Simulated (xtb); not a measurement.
**C4H10Si (SMILES C=CC(C)[SiH3]) at GFN2-xTB**

Wanted: a structure relaxation of C4H10Si. 

Program for the calculation: xtb 6.7.1.

## (1) Starting point

C4H10Si: 15 atoms, total charge 0, spin state singlet. SMILES: `C=CC(C)[SiH3]`. All atoms were displaced at random from a relaxed shape. The run starts from this shape.

Bond lengths: C1–C2 1.390 Å, C2–C3 1.436 Å, C3–C4 1.499 Å, C3–Si5 1.969 Å, C1–H6 1.041 Å, C1–H7 1.073 Å, C2–H8 1.081 Å, C3–H9 1.045 Å, C4–H10 1.155 Å, C4–H11 0.919 Å, C4–H12 1.161 Å, Si5–H13 1.508 Å, Si5–H14 1.318 Å, Si5–H15 1.512 Å. Some angles: C1–C2–C3 125.5°, C2–C3–C4 109.6°, C2–C3–Si5 104.6°, C4–C3–Si5 110.8°, C1–C2–H8 117.0°, C3–C2–H8 117.4°, C2–C1–H6 126.1°, C2–C1–H7 120.6°, C2–C3–H9 110.5°, C4–C3–H9 111.3°.

## (2) A structure relaxation at GFN2-xTB

xtb.inp

```
$opt
   engine=lbfgs
$end
```

coord

```
$coord
     -2.584767393263      3.247475447908      1.322562622842  c
     -1.848719067721      1.045661053800      0.095355580249  c
      0.354531518241     -0.426435597283      0.684628877691  c
     -0.327659612749     -3.174286355101      0.737541209180  c
      2.728991291095      0.293512261677     -2.087240299172  si
     -4.304607139285      4.175992379243      1.106226776095  h
     -1.553071415524      3.928173695260      2.929869178142  h
     -2.995178113009      0.432785077062     -1.480713802212  h
      1.132267202092      0.151272576276      2.405262308685  h
     -0.739808880530     -3.733588596207     -1.331085287664  h
     -1.489633309520     -3.618976706748      1.948326531750  h
      1.558381545934     -4.272746356824      0.969183837537  h
      3.354774097264      3.064115322036     -1.850268643144  h
      1.896434652368     -0.229167087133     -4.375604149787  h
      5.106890365495     -1.166225580552     -1.475838308810  h
$end
```

On the command line:

```sh
xtb coord -I xtb.inp --opt tight --gfn 2 --parallel 1 | tee run.log
```

Log:

```text
* xtb version 6.7.1
[...]
          :  # basis functions                  36          :
[...]
          :  # electrons                        30          :
[...]
          :  Hamiltonian                  GFN2-xTB          :
[...]
          :  net charge                          0          :
          :  unpaired electrons                  0          :
[...]
   *** convergence criteria satisfied after 12 iterations ***
[...]
   *** GEOMETRY OPTIMIZATION CONVERGED AFTER 10 CYCLES ***
[...]
   *** convergence criteria satisfied after 3 iterations ***
[...]
         ::                     SUMMARY                     ::
         :::::::::::::::::::::::::::::::::::::::::::::::::::::
         :: total energy             -15.353286228008 Eh    ::
         :: gradient norm              0.000304247332 Eh/a0 ::
         :: HOMO-LUMO gap              4.617334812388 eV    ::
         ::.................................................::
         :: SCC energy               -15.596694516067 Eh    ::
         :: -> isotropic ES            0.014780407092 Eh    ::
         :: -> anisotropic ES          0.006478545613 Eh    ::
         :: -> anisotropic XC          0.010706303331 Eh    ::
         :: -> dispersion             -0.009523032076 Eh    ::
         :: repulsion energy           0.243408288059 Eh    ::
         :: add. restraining           0.000000000000 Eh    ::
         :: total charge               0.000000000000 e     ::
         :::::::::::::::::::::::::::::::::::::::::::::::::::::
[...]
        15        2.0000           -0.3735278             -10.1642 (HOMO)
        16                         -0.2038439              -5.5469 (LUMO)
[...]
     #   Z          covCN         q      C6AA      α(0)
     1   6 c        2.837    -0.102    30.556     9.059
     2   6 c        2.922    -0.035    28.859     8.810
     3   6 c        3.752    -0.111    22.676     6.791
     4   6 c        3.771    -0.097    22.392     6.743
     5  14 si       3.677     0.455    98.430    19.009
     6   1 h        0.926     0.027     2.623     2.532
     7   1 h        0.926     0.026     2.641     2.542
     8   1 h        0.925     0.020     2.728     2.583
     9   1 h        0.924     0.018     2.759     2.597
    10   1 h        0.925     0.025     2.653     2.547
    11   1 h        0.925     0.031     2.579     2.511
    12   1 h        0.925     0.024     2.669     2.555
    13   1 h        0.919    -0.097     5.450     3.651
    14   1 h        0.918    -0.092     5.282     3.595
[...]
     #   Z sym  total        # sym  WBO       # sym  WBO       # sym  WBO
 ---------------------------------------------------------------------------
     1   6 c    3.990 --     2 c    1.950     6 h    0.977     7 h    0.976
     2   6 c    3.991 --     1 c    1.950     3 c    1.048     8 h    0.969
     3   6 c    3.983 --     2 c    1.048     4 c    1.013     9 h    0.972
                             5 si   0.837
     4   6 c    3.997 --     3 c    1.013    10 h    0.990    12 h    0.990
                            11 h    0.985
     5  14 si   3.579 --    14 h    0.899    13 h    0.897    15 h    0.895
                             3 c    0.837
     6   1 h    0.999 --     1 c    0.977
     7   1 h    0.999 --     1 c    0.976
     8   1 h    1.000 --     2 c    0.969
     9   1 h    1.000 --     3 c    0.972
    10   1 h    0.999 --     4 c    0.990
[...]
molecular dipole:
                 x           y           z       tot (Debye)
 q only:        0.385      -0.078      -0.258
   full:        0.114      -0.147      -0.038       0.481
molecular quadrupole (traceless):
[...]
          | TOTAL ENERGY              -15.353286228008 Eh   |
          | GRADIENT NORM               0.000304247332 Eh/α |
          | HOMO-LUMO GAP               4.617334812388 eV   |
           -------------------------------------------------
[...]
```

Standard error:

```text
normal termination of xtb
```

It took 0.24 s on 1 thread of Intel Xeon at 2.50GHz (Skylake/Cascade Lake), shared host.

The path in brief:

```csv
step,energy from the first frame kept (eV)
0,0.0000
1,-1.3946
2,-1.5421
3,-1.5535
4,-1.5551
5,-1.5555
6,-1.5556
7,-1.5557
8,-1.5558
9,-1.5559
10,-1.5559
11,-1.5559
```

After the run. Bond lengths: C1–C2 1.321 Å, C2–C3 1.490 Å, C3–C4 1.528 Å, C3–Si5 1.917 Å, C1–H6 1.077 Å, C1–H7 1.078 Å, C2–H8 1.083 Å, C3–H9 1.095 Å, C4–H10 1.088 Å, C4–H11 1.090 Å, C4–H12 1.088 Å, Si5–H13 1.462 Å, Si5–H14 1.464 Å, Si5–H15 1.465 Å. Some angles: C1–C2–C3 125.0°, C2–C3–C4 110.9°, C2–C3–Si5 109.1°, C4–C3–Si5 111.3°, C1–C2–H8 119.9°, C3–C2–H8 115.0°, C2–C1–H6 122.2°, C2–C1–H7 121.6°, C2–C3–H9 108.6°, C4–C3–H9 108.5°.

## (3) Summary of results

At GFN2-xTB:

| quantity | value |
| --- | --- |
| total energy at the end | -15.35329 Eh |
| dipole moment | 0.48 D |
| HOMO energy | -10.16 eV |
| LUMO energy | -5.55 eV |
| HOMO–LUMO gap | 4.62 eV |
| dispersion energy | -25.00 kJ/mol |
| mean polarisability (D4 model) | 79.2 bohr³ |

In words: At the final geometry: Bond lengths: C1–C2 1.321 Å, C2–C3 1.490 Å, C3–C4 1.528 Å, C3–Si5 1.917 Å, C1–H6 1.077 Å, C1–H7 1.078 Å, C2–H8 1.083 Å, C3–H9 1.095 Å, C4–H10 1.088 Å, C4–H11 1.090 Å, C4–H12 1.088 Å, Si5–H13 1.462 Å, Si5–H14 1.464 Å, Si5–H15 1.465 Å. Some angles: C1–C2–C3 125.0°, C2–C3–C4 110.9°, C2–C3–Si5 109.1°, C4–C3–Si5 111.3°, C1–C2–H8 119.9°, C3–C2–H8 115.0°, C2–C1–H6 122.2°, C2–C1–H7 121.6°, C2–C3–H9 108.6°, C4–C3–H9 108.5°. Mulliken charges run from -0.11 on C3 to +0.45 on Si5.
